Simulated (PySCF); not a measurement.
# TiS₂⁻: structure of the doublet

The task is one start of a wider search on TiS₂⁻: the doublet, from a side-on start. It is relaxed, tested by its Hessian and followed downhill if it is a saddle.

The runs use PySCF 2.14.0; B3LYP, basis Ti def2-SVPD, S def2-SVPD, no relativity, density fitting.

## Step 1: Where the work starts

3 atoms, charge -1, spin multiplicity 2.

Bond lengths: Ti1–S2 2.438 Å, Ti1–S3 2.438 Å, S2–S3 2.000 Å. Angles: S2–Ti1–S3 48.4°, Ti1–S2–S3 65.8°, Ti1–S3–S2 65.8°.

```xyz
3
charge -1 multiplicity 2
Ti    0.0000    0.0000    0.0000
S     1.0000    0.0000    2.2233
S    -1.0000    0.0000    2.2233
```

## Step 2: Finding the electronic state

One driver script runs all steps and calls PySCF; scf.py shows how it sets up the SCF of each step. The optimiser is the driver's own. After this first run the driver tries any further starts and a stability analysis.

scf.py reads:

```python
from pyscf import gto, scf, dft
mol = gto.M(atom='''
Ti     0.000000     0.000000     0.000000
S      1.000000     0.000000     2.223256
S     -1.000000     0.000000     2.223256''',
    basis={'Ti': 'def2-SVPD', 'S': 'def2-SVPD'},
    charge=-1, spin=1)
mf = dft.UKS(mol, xc='B3LYP')
mf.grids.atom_grid = (50, 194)
aux = {'Ti': 'def2-universal-JKFIT', 'S': 'def2-universal-JKFIT'}
mf = mf.density_fit(auxbasis=aux)
mf.conv_tol = 1e-08
mf.diis_space = 10
mf.max_cycle = 60
mf.init_guess = 'minao'
mf.verbose = 4
mf.kernel()
```

Launch:

```bash
$ OMP_NUM_THREADS=2 python axn.py task.json out
```

Output:

```text
init E= -1645.64632208626
[... the frontier-level lines of each cycle are left out ...]
cycle= 1 E= -1645.48338883607  delta_E= 0.163  |g|= 0.276  |ddm|= 2.03
cycle= 2 E= -1645.29110360859  delta_E= 0.192  |g|= 0.581  |ddm|= 2.16
cycle= 3 E= -1645.49333519671  delta_E= -0.202  |g|= 0.35  |ddm|= 1.59
cycle= 4 E= -1645.56817340037  delta_E= -0.0748  |g|= 0.0708  |ddm|= 0.488
cycle= 5 E= -1645.57345728182  delta_E= -0.00528  |g|= 0.0277  |ddm|= 0.227
cycle= 6 E= -1645.57631411882  delta_E= -0.00286  |g|= 0.0146  |ddm|= 0.171
cycle= 7 E= -1645.57839482606  delta_E= -0.00208  |g|= 0.0161  |ddm|= 0.137
cycle= 8 E= -1645.58299175242  delta_E= -0.0046  |g|= 0.0121  |ddm|= 0.348
cycle= 9 E= -1645.58484182498  delta_E= -0.00185  |g|= 0.00576  |ddm|= 0.414
cycle= 10 E= -1645.58492240148  delta_E= -8.06e-05  |g|= 0.00197  |ddm|= 0.0453
cycle= 11 E= -1645.58493001935  delta_E= -7.62e-06  |g|= 0.00133  |ddm|= 0.0483
cycle= 12 E= -1645.58493806666  delta_E= -8.05e-06  |g|= 0.000756  |ddm|= 0.0128
cycle= 13 E= -1645.58494043798  delta_E= -2.37e-06  |g|= 0.00033  |ddm|= 0.00673
cycle= 14 E= -1645.58494124415  delta_E= -8.06e-07  |g|= 7.95e-05  |ddm|= 0.00698
cycle= 15 E= -1645.5849412839  delta_E= -3.97e-08  |g|= 4.42e-05  |ddm|= 0.000998
cycle= 16 E= -1645.58494128734  delta_E= -3.44e-09  |g|= 3.18e-05  |ddm|= 0.000687
Extra cycle  E= -1645.5849412933  delta_E= -5.96e-09  |g|= 2.88e-05  |ddm|= 0.000413
converged SCF energy = -1645.5849412933  <S^2> = 1.5882922  2S+1 = 2.7116727
```

This step, with its further starts and checks, ran for 40 s (2 threads of Intel Xeon at 2.70GHz, shared host).

Energies from each starting density:

```tsv
start	energy (Eh)
the minimal-basis guess	-1645.584941
a thermally smeared density	-1645.584941
a smeared PBE density	-1645.584941
```

No lower solution of this spin turned up from the other starts or in the test of internal stability.

## Step 3: Relaxation: side-on start, doublet

The program finds C2v symmetry in the start, which this walk keeps. The walk stops when the largest gradient is under 0.0003 Eh/bohr and the energy has settled too.

Edit scf.py of step 2 so:

```diff
@@ -3,3 +3,3 @@
-Ti     0.000000     0.000000     0.000000
-S      1.000000     0.000000     2.223256
-S     -1.000000     0.000000     2.223256''',
+Ti     0.000000     0.000000    -1.270548
+S      1.000000     0.000000     0.952709
+S     -1.000000     0.000000     0.952709''',
@@ -15 +14,0 @@
-mf.init_guess = 'minao'
```

The optimiser's trace:

```tsv
step	energy (Eh)	change (kJ/mol)	largest symmetric gradient (Eh/bohr)
0	-1645.584941	0.00	0.05106
1	-1645.592977	-21.10	0.01053
2	-1645.593626	-22.80	0.00469
3	-1645.593716	-23.04	0.00092
4	-1645.593720	-23.05	0.00053
5	-1645.593721	-23.05	0.00005
```

The walk took 25 s.

Geometry (Å) and forces (eV/Å) at some steps:

```
step 0
Ti   0.000   0.000  -1.271   0.000   0.000   0.988
S    1.000   0.000   0.953   2.626   0.000  -0.494
S   -1.000   0.000   0.953  -2.626   0.000  -0.494
step 1
Ti   0.000   0.000  -1.234   0.000   0.000   0.541
S    1.063   0.000   0.934   0.390   0.000  -0.271
S   -1.063   0.000   0.934  -0.390   0.000  -0.271
step 3
Ti   0.000   0.000  -1.204   0.000   0.000   0.048
S    1.083   0.000   0.919  -0.041   0.000  -0.024
S   -1.083   0.000   0.919   0.041   0.000  -0.024
step 5
Ti   0.000   0.000  -1.201   0.000   0.000  -0.002
S    1.082   0.000   0.918  -0.003   0.000   0.001
S   -1.082   0.000   0.918   0.003   0.000   0.001
```

After 5 steps and 23.1 kJ/mol it ends at C2v: S–S 2.163 Å, Ti–S 2.380 Å (×2); S–S–Ti 63.0° (×2), S–Ti–S 54.1°.

## Step 4: Is it a minimum? Harmonic modes

On the finer grid the gradient is checked again; gradients at displacements of ±0.02 bohr then give force constants and infrared intensities.

Edit scf.py of step 3 so:

```diff
@@ -3,3 +3,3 @@
-Ti     0.000000     0.000000    -1.270548
-S      1.000000     0.000000     0.952709
-S     -1.000000     0.000000     0.952709''',
+Ti     0.000000     0.000000    -1.211323
+S      1.081622     0.000000     0.908300
+S     -1.081622     0.000000     0.908300''',
@@ -9 +9 @@
-mf.grids.atom_grid = (50, 194)
+mf.grids.atom_grid = (75, 302)
@@ -12 +12 @@
-mf.conv_tol = 1e-08
+mf.conv_tol = 1e-10
```

This SCF starts from the last density.

Log of the central SCF (cycles and frontier levels):

```text
init E= -1645.5937414697
[... the frontier-level lines of each cycle are left out ...]
cycle= 1 E= -1645.59374146963  delta_E= 7.48e-11  |g|= 1.11e-05  |ddm|= 2.54e-05
cycle= 2 E= -1645.59374146898  delta_E= 6.5e-10  |g|= 3.16e-05  |ddm|= 7.41e-05
cycle= 3 E= -1645.59374146972  delta_E= -7.44e-10  |g|= 2.2e-06  |ddm|= 5.96e-05
cycle= 4 E= -1645.59374146972  delta_E= -1.36e-12  |g|= 3.69e-07  |ddm|= 4.1e-06
Extra cycle  E= -1645.59374146972  delta_E= 7.73e-12  |g|= 6.89e-07  |ddm|= 1.55e-06
converged SCF energy = -1645.59374146972  <S^2> = 1.5920302  2S+1 = 2.7144283
```

The whole step took 69 s.

Geometry: C2v; S–S 2.163 Å, Ti–S 2.380 Å (×2); S–S–Ti 63.0° (×2), S–Ti–S 54.1°.

Harmonic modes (main isotopes):

| symmetry | ω (cm⁻¹) | IR (km/mol) | μ (u) |
| --- | --- | --- | --- |
| b2 | 223 | 1.3 | 34.45 |
| a1 | 353 | 38.6 | 38.53 |
| a1 | 456 | 34.8 | 32.63 |

No imaginary mode, so this is a minimum.

Properties at this point:

| Property | Result |
| --- | --- |
| Dipole moment about the centre of mass | 0.08 D |
| Highest occupied level | 0.13 eV |
| Lowest empty level | 1.91 eV |
| Rotational constants | 0.2253, 0.1369, 0.08518 cm⁻¹ |
| Zero-point energy | 6.2 kJ/mol |
| Principal polarisabilities | 171.0, 173.0, 197.5 bohr³ |
| Principal traceless quadrupole moments about the centre of mass | -12.75, 5.25, 7.50 D Å |
| Entropy at 298.15 K and 1 bar (electronic part: spin only) | 292.3 J/(mol K) |
| Heat capacity Cp at 298.15 K | 53.0 J/(mol K) |
| Enthalpy at 298.15 K above 0 K | 12.91 kJ/mol |
| Rotational symmetry number | 2 |
| Spin squared ⟨S²⟩ | 1.592 |

Charges (e) and bond orders:

| atom | Mulliken | Löwdin | polar tensor | spin (Mulliken) | Mayer order to Ti1 |
| --- | --- | --- | --- | --- | --- |
| Ti1 | 0.01 | 0.06 | 0.04 | 1.24 | – |
| S2,3 | -0.51 | -0.53 | -0.52 | -0.12 | 0.69 |

Outer orbital energies (eV). α occupied: -11.49, -4.86, -4.13, -3.62, -2.15, -1.02, -0.99, -0.58; empty: 1.91, 2.24, 2.52, 2.87. β occupied: -15.46, -11.55, -4.73, -4.13, -3.64, -2.09, -1.05, 0.13; empty: 2.26, 2.70, 3.03, 3.51.

Mulliken populations on Ti1: s 7.13, p 12.43, d 2.42, f 0.01.

## Step 5: What came out

| quantity | value |
| --- | --- |
| minimum | broken-symmetry (Ms = 1/2), C2v |
| geometry | S–S 2.163 Å, Ti–S 2.380 Å (×2); S–S–Ti 63.0° (×2), S–Ti–S 54.1° |
| wavenumbers (cm⁻¹) | 223 (b2), 353 (a1), 456 (a1) |
| dipole moment (centre of mass) | 0.08 D |
| highest occupied, lowest empty level (either spin) | 0.13, 1.91 eV |
| polar-tensor charge of Ti1 | +0.04 e |
| zero-point energy | 6.2 kJ/mol |
| entropy at 298.15 K | 292.3 J/(mol K) |
| ⟨S²⟩ | 1.592 |

In words: The molecule stays C2v, as typed, and the end point is a minimum. The determinant is spin-contaminated (⟨S²⟩ = 1.59 against 0.75), so it is no pure spin state. The strongest infrared band lies at 353 cm⁻¹ (a1). Only this shape and spin were tried, so other structures or states may lie lower. The determinant is spin-contaminated (⟨S²⟩ = 1.59, pure value 0.75). The highest occupied level lies above zero: either self-interaction error lifts it or the extra electron is not bound, and the basis holds it in place. Open d and f shells are described by one determinant, and the ground state may have another occupation or spin.

The search up to here took 2.2 min.
